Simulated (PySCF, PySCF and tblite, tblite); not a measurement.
# 2,3-dimethylbutan-2-amine (C6H15N): a path driven as rotation about a bond, and NMR exchange, part 2 of 2

PySCF and tblite. Atoms count from 0.

## 7. Shieldings, saddle of leg 1: PBE0/pcSseg-1 in benzene

The job: settings as JSON, then the geometry in Å.

```
{"job": {"kind": "nmr", "xc": "PBE0", "basis": "pcSseg-1", "solvent": "benzene", "pop": false}, "charge": 0, "multiplicity": 1}
C      1.524715     0.321279    -1.265724
C      0.694871     0.620993    -0.016257
C      1.600947     0.471271     1.207862
C     -0.627402    -0.215748     0.104350
C     -0.819975    -1.223435    -1.034215
C     -1.823495     0.757130     0.092794
N     -0.602610    -1.003765     1.335493
H      0.957332     0.489803    -2.176531
H      1.887174    -0.702402    -1.258498
H      2.387723     0.984255    -1.287190
H      0.402237     1.675413    -0.078411
H      2.527327     1.017832     1.043876
H      1.833833    -0.575084     1.378898
H      1.131994     0.872256     2.102619
H     -1.764910    -1.746894    -0.894859
H     -0.849803    -0.733382    -2.001661
H     -0.023150    -1.960229    -1.025127
H     -2.760020     0.210616     0.201142
H     -1.744643     1.467113     0.915327
H     -1.858679     1.312909    -0.841273
H     -0.679548    -0.402037     2.147341
H     -1.393916    -1.637895     1.350044
```

What it wrote:

```text
coarse grid: 16880 points
cycle   1  E = -291.9032865891  dE =  5.036e-01  |g| = 5.444e-01  |ddm| = 3.880e+00
cycle   2  E = -291.8855075281  dE =  1.778e-02  |g| = 6.220e-01  |ddm| = 1.084e+00
cycle   3  E = -291.9795449170  dE = -9.404e-02  |g| = 4.615e-02  |ddm| = 5.994e-01
cycle   4  E = -291.9798606352  dE = -3.157e-04  |g| = 2.538e-02  |ddm| = 6.057e-02
cycle   5  E = -291.9800021213  dE = -1.415e-04  |g| = 3.298e-03  |ddm| = 2.381e-02
cycle   6  E = -291.9800043363  dE = -2.215e-06  |g| = 7.086e-04  |ddm| = 3.716e-03
final grid: 158824 points
cycle   7  E = -292.0229149497  dE = -8.140e-05  |g| = 1.076e-02  |ddm| = 4.978e-02
cycle   8  E = -292.0229042315  dE =  1.072e-05  |g| = 1.269e-02  |ddm| = 2.247e-02
cycle   9  E = -292.0229444358  dE = -4.020e-05  |g| = 8.080e-04  |ddm| = 1.243e-02
cycle  10  E = -292.0229445600  dE = -1.242e-07  |g| = 3.234e-04  |ddm| = 1.074e-03
cycle  11  E = -292.0229445837  dE = -2.369e-08  |g| = 4.610e-05  |ddm| = 2.879e-04
cycle  12  E = -292.0229445841  dE = -4.418e-10  |g| = 1.494e-05  |ddm| = 6.118e-05
converged SCF energy = -292.0229445841

GIAO shielding tensors (ppm)
atom      isotropic    diamagn.    paramagn.     s11        s22        s33       span
  0 C      164.737     247.690     -82.952    146.318    165.669    182.224     35.906
  1 C      148.680     245.949     -97.269    132.798    143.186    170.055     37.257
  2 C      165.723     247.201     -81.479    149.479    166.231    181.458     31.979
  3 C      136.485     241.382    -104.897    123.261    135.424    150.771     27.510
  4 C      158.222     247.614     -89.392    141.440    150.195    183.032     41.592
  5 C      145.965     249.139    -103.174    117.717    137.652    182.526     64.809
  6 N      198.382     316.211    -117.829    162.009    203.089    230.049     68.040
  7 H       30.502      31.476      -0.974     25.317     29.503     36.687     11.370
  8 H       30.702      31.294      -0.592     26.952     29.637     35.517      8.566
  9 H       30.935      30.236       0.699     26.075     28.660     38.071     11.997
 10 H       30.205      34.034      -3.829     26.328     29.910     34.378      8.049
 11 H       31.123      30.273       0.850     26.281     29.062     38.025     11.743
 12 H       30.005      30.956      -0.951     25.621     29.792     34.602      8.981
 13 H       30.643      31.631      -0.988     25.618     29.180     37.130     11.513
 14 H       31.119      31.761      -0.642     27.348     29.135     36.875      9.527
 15 H       30.618      31.959      -1.341     26.226     29.357     36.272     10.046
 16 H       30.429      31.573      -1.145     26.220     29.347     35.719      9.499
 17 H       30.832      31.971      -1.139     27.358     28.474     36.664      9.306
 18 H       30.605      32.214      -1.609     27.086     28.849     35.882      8.796
 19 H       30.394      31.887      -1.493     26.598     28.052     36.531      9.933
 20 H       31.093      33.945      -2.852     24.371     29.157     39.752     15.382
 21 H       31.275      33.570      -2.295     24.652     29.234     39.939     15.288
```

Wall time 55 s (1 thread of Intel Xeon Platinum 8259CL at 2.50GHz, shared host); peak memory 1.1 GiB.

Key values: HOMO -6.61 eV, LUMO 1.30 eV; dipole 1.33 D.

## 8. Shieldings, end: PBE0/pcSseg-1 in benzene

The job: settings as JSON, then the geometry in Å.

```
{"job": {"kind": "nmr", "xc": "PBE0", "basis": "pcSseg-1", "solvent": "benzene", "pop": false}, "charge": 0, "multiplicity": 1}
C      1.774561    -0.282206    -0.902884
C      0.692493     0.564654    -0.232158
C      1.262401     1.158191     1.057749
C     -0.603354    -0.258536    -0.005760
C     -1.116897    -0.805411    -1.343482
C     -1.706485     0.628482     0.603309
N     -0.295782    -1.407496     0.840283
H      1.519971    -0.507049    -1.934149
H      1.893421    -1.214835    -0.358663
H      2.722282     0.251493    -0.899107
H      0.431901     1.396194    -0.896905
H      2.129315     1.771887     0.821566
H      1.585716     0.369871     1.733085
H      0.539850     1.789513     1.567498
H     -2.108244    -1.236581    -1.215977
H     -1.180346    -0.012355    -2.083772
H     -0.455431    -1.584537    -1.707822
H     -2.644225     0.075970     0.649465
H     -1.451850     0.936895     1.614884
H     -1.863389     1.517893    -0.002111
H     -0.053293    -1.101586     1.776007
H     -1.110310    -2.007069     0.914917
```

What it wrote:

```text
coarse grid: 16880 points
cycle   1  E = -291.9134926090  dE =  5.088e-01  |g| = 5.414e-01  |ddm| = 3.848e+00
cycle   2  E = -291.8962619564  dE =  1.723e-02  |g| = 6.170e-01  |ddm| = 1.047e+00
cycle   3  E = -291.9889608317  dE = -9.270e-02  |g| = 5.002e-02  |ddm| = 5.809e-01
cycle   4  E = -291.9893603045  dE = -3.995e-04  |g| = 2.534e-02  |ddm| = 6.464e-02
cycle   5  E = -291.9895017561  dE = -1.415e-04  |g| = 3.299e-03  |ddm| = 2.308e-02
cycle   6  E = -291.9895039745  dE = -2.218e-06  |g| = 6.716e-04  |ddm| = 3.491e-03
final grid: 158824 points
cycle   7  E = -292.0326203880  dE = -8.693e-05  |g| = 1.101e-02  |ddm| = 5.273e-02
cycle   8  E = -292.0326090970  dE =  1.129e-05  |g| = 1.293e-02  |ddm| = 2.273e-02
cycle   9  E = -292.0326512616  dE = -4.216e-05  |g| = 8.809e-04  |ddm| = 1.267e-02
cycle  10  E = -292.0326514136  dE = -1.520e-07  |g| = 3.282e-04  |ddm| = 1.192e-03
cycle  11  E = -292.0326514381  dE = -2.446e-08  |g| = 4.172e-05  |ddm| = 2.776e-04
cycle  12  E = -292.0326514384  dE = -3.346e-10  |g| = 1.562e-05  |ddm| = 5.172e-05
converged SCF energy = -292.0326514384

GIAO shielding tensors (ppm)
atom      isotropic    diamagn.    paramagn.     s11        s22        s33       span
  0 C      168.601     247.250     -78.649    151.610    165.363    188.831     37.221
  1 C      145.685     246.050    -100.365    133.594    141.748    161.715     28.121
  2 C      168.397     248.374     -79.977    152.117    164.871    188.204     36.087
  3 C      135.109     243.532    -108.422    124.243    134.413    146.671     22.428
  4 C      155.264     248.095     -92.832    137.649    141.844    186.298     48.650
  5 C      151.644     248.124     -96.480    131.378    138.070    185.484     54.106
  6 N      210.196     316.768    -106.572    174.666    211.885    244.036     69.370
  7 H       30.568      31.069      -0.501     24.880     29.657     37.166     12.286
  8 H       29.849      30.874      -1.026     25.233     30.333     33.980      8.748
  9 H       31.239      30.387       0.852     26.255     29.378     38.084     11.828
 10 H       30.356      33.987      -3.631     27.661     28.486     34.921      7.260
 11 H       30.854      30.432       0.422     26.164     28.377     38.022     11.858
 12 H       30.965      31.848      -0.884     26.959     29.905     36.030      9.071
 13 H       30.476      31.783      -1.307     24.658     29.973     36.796     12.138
 14 H       30.835      31.796      -0.961     26.971     28.733     36.801      9.829
 15 H       30.786      31.672      -0.886     27.045     28.309     37.003      9.958
 16 H       30.284      31.707      -1.423     25.554     29.750     35.548      9.993
 17 H       30.716      31.828      -1.113     27.278     28.578     36.291      9.012
 18 H       30.280      32.213      -1.932     25.670     29.790     35.381      9.711
 19 H       30.591      31.703      -1.112     26.949     27.608     37.216     10.268
 20 H       31.124      34.104      -2.980     23.586     29.791     39.994     16.409
 21 H       31.143      33.488      -2.344     24.651     28.639     40.140     15.489
```

It took 60 s on 1 thread of Intel Xeon Platinum 8259CL at 2.50GHz, shared host; peak memory 1.1 GiB.

In short: HOMO -6.69 eV, LUMO 1.34 eV; dipole 1.42 D.

## 9. The path in numbers

The job: settings as JSON, then the geometry in Å.

```
{"job": {"smiles": "CC(C)C(C)(C)N", "charge": 0, "mult": 1, "motion": "rotation", "what": "crowded single bond", "atoms": [1, 3], "drives": [{"terms": [["t", [0, 1, 3, 4], 0.1111111111111111], ["t", [0, 1, 3, 5], 0.1111111111111111], ["t", [0, 1, 3, 6], 0.1111111111111111], ["t", [2, 1, 3, 4], 0.1111111111111111], ["t", [2, 1, 3, 5], 0.1111111111111111], ["t", [2, 1, 3, 6], 0.1111111111111111], ["t", [10, 1, 3, 4], 0.1111111111111111], ["t", [10, 1, 3, 5], 0.1111111111111111], ["t", [10, 1, 3, 6], 0.1111111111111111]], "by": -120, "n": 8}], "study": "path", "level": {"kind": "nmr", "xc": "PBE0", "basis": "pcSseg-1", "solvent": "benzene"}, "fields": [100, 250, 700], "first": 3, "seed": 95, "kind": "path"}, "charge": 0, "multiplicity": 1}
C      1.150397     1.045133    -1.195167
C      0.709129     0.594216     0.195552
C      1.826325    -0.213725     0.855412
C     -0.632414    -0.181479     0.213185
C     -0.535755    -1.543214    -0.477783
C     -1.742864     0.645903    -0.459986
N     -0.943186    -0.436540     1.620215
H      0.433086     1.727310    -1.642655
H      1.284917     0.194596    -1.858454
H      2.103829     1.563758    -1.118831
H      0.547493     1.494398     0.802393
H      2.678903     0.429273     1.062852
H      2.158071    -1.016381     0.202126
H      1.471581    -0.641010     1.788565
H     -1.518994    -2.008908    -0.512132
H     -0.173387    -1.439885    -1.495929
H      0.130345    -2.195946     0.077082
H     -2.712401     0.186720    -0.267649
H     -1.760676     1.660457    -0.064247
H     -1.602383     0.692463    -1.535898
H     -1.083854     0.438538     2.114146
H     -1.798573    -0.976293     1.696352
```

What it wrote:

```text
stationary points (kcal/mol above the start)
  n  kind          group   xTB      DFT    lowest mode
  0  minimum      C1       0.00     0.00      72.2
  1  saddle       C1       4.93     6.71     -87.6
  2  minimum      C1       0.62     0.48      55.7

GFN2-xTB energies: T/K, barrier G, reaction G (kcal/mol), k forward, k back (1/s)
 150.00     5.47     0.55    3.4e+04   2.16e+05
 200.00     5.62     0.53   2.98e+06   1.14e+07
 250.00     5.81     0.52   4.37e+07   1.24e+08
 298.15     6.00     0.51   2.49e+08   5.86e+08
 350.00     6.22     0.49   9.56e+08   1.95e+09
 400.00     6.44     0.48   2.53e+09   4.64e+09
 500.00     6.91     0.47   9.95e+09   1.59e+10

PBE0/pcSseg-1 + D3(BJ), IEF-PCM benzene energies: T/K, barrier G, reaction G (kcal/mol), k forward, k back (1/s)
 150.00     7.24     0.41       87.9        349
 200.00     7.40     0.39   3.41e+04   9.21e+04
 250.00     7.58     0.38   1.22e+06   2.63e+06
 298.15     7.77     0.37   1.24e+07   2.31e+07
 350.00     7.99     0.35   7.44e+07   1.24e+08
 400.00     8.22     0.34    2.7e+08   4.17e+08
 500.00     8.68     0.33   1.67e+09   2.31e+09
```

Barriers by level (kcal/mol; entropies in cal/(mol K)). Zero-point and thermal terms come from xTB in every row. ΔG‡ leaves symmetry out; the rate counts one path; effective ΔG‡, where given, is the barrier that would give that rate by Eyring's equation alone:

| level | ΔE‡ | with zero-point | ΔH‡ | ΔS‡ | ΔG‡ (298 K) | ΔE of reaction | k at 298 K (1/s) | effective ΔG‡ |
| --- | --- | --- | --- | --- | --- | --- | --- | --- |
| GFN2-xTB | 4.93 | 5.23 | 4.52 | -5.0 | 6.00 | 0.62 | 2.5e+08 | 6.00 |
| PBE0/pcSseg-1 + D3(BJ), IEF-PCM benzene | 6.71 | 7.00 | 6.30 | -5.0 | 7.77 | 0.48 | 1.2e+07 | 7.77 |

Sites that the driver pairs across this motion, and where their lines would merge (no couplings; faster rotations or exchange between molecules can average them sooner):

| nucleus | sites: shielding (ppm) | proton frequency (MHz) | spread (Hz) | coalescence (K) | lines at 298 K |
| --- | --- | --- | --- | --- | --- |
| ¹³C | C4: 164.8; C4 (end): 155.3 | 700 | 1684 | 167 | – |
| ¹⁵N | N6: 193.0; N6 (end): 210.2 | 700 | 1220 | 165 | – |
| ¹³C | C3: 133.8; C3 (end): 135.1 | 700 | 233 | 152 | – |
| ¹H | H11, H12, H13: 30.49; H11, H12, H13 (end): 30.77 | 700 | 194 | 151 | – |
| ¹³C | C1: 144.7; C1 (end): 145.7 | 700 | 167 | 150 | – |
| ¹H | H7, H8, H9: 30.77; H7, H8, H9 (end): 30.55 | 700 | 152 | 149 | – |
| ¹³C | C5: 150.9; C5 (end): 151.6 | 700 | 131 | 148 | – |
| ¹³C | C0: 167.9; C0 (end): 168.6 | 700 | 127 | 148 | – |

Rows that set an atom against itself at the end compare its shielding in the two forms.

## 10. Results

What follows sums up all 2 parts.

```
                                         quantity                             value
barrier (PBE0/pcSseg-1 + D3(BJ), IEF-PCM benzene)  ΔE‡ 6.7, ΔG‡(298 K) 7.8 kcal/mol
                               barrier (GFN2-xTB)                  ΔE‡ 4.9 kcal/mol
                                    rate at 298 K                       1.2e+07 s⁻¹
                                  end of the path       0.5 kcal/mol from the start
```

In words: DFT puts the top 6.7 kcal/mol above the start (xTB: 4.9); the rate from the DFT barrier is 1.2e+07 s⁻¹ at 298 K. An error of 1.4 kcal/mol changes that rate tenfold.
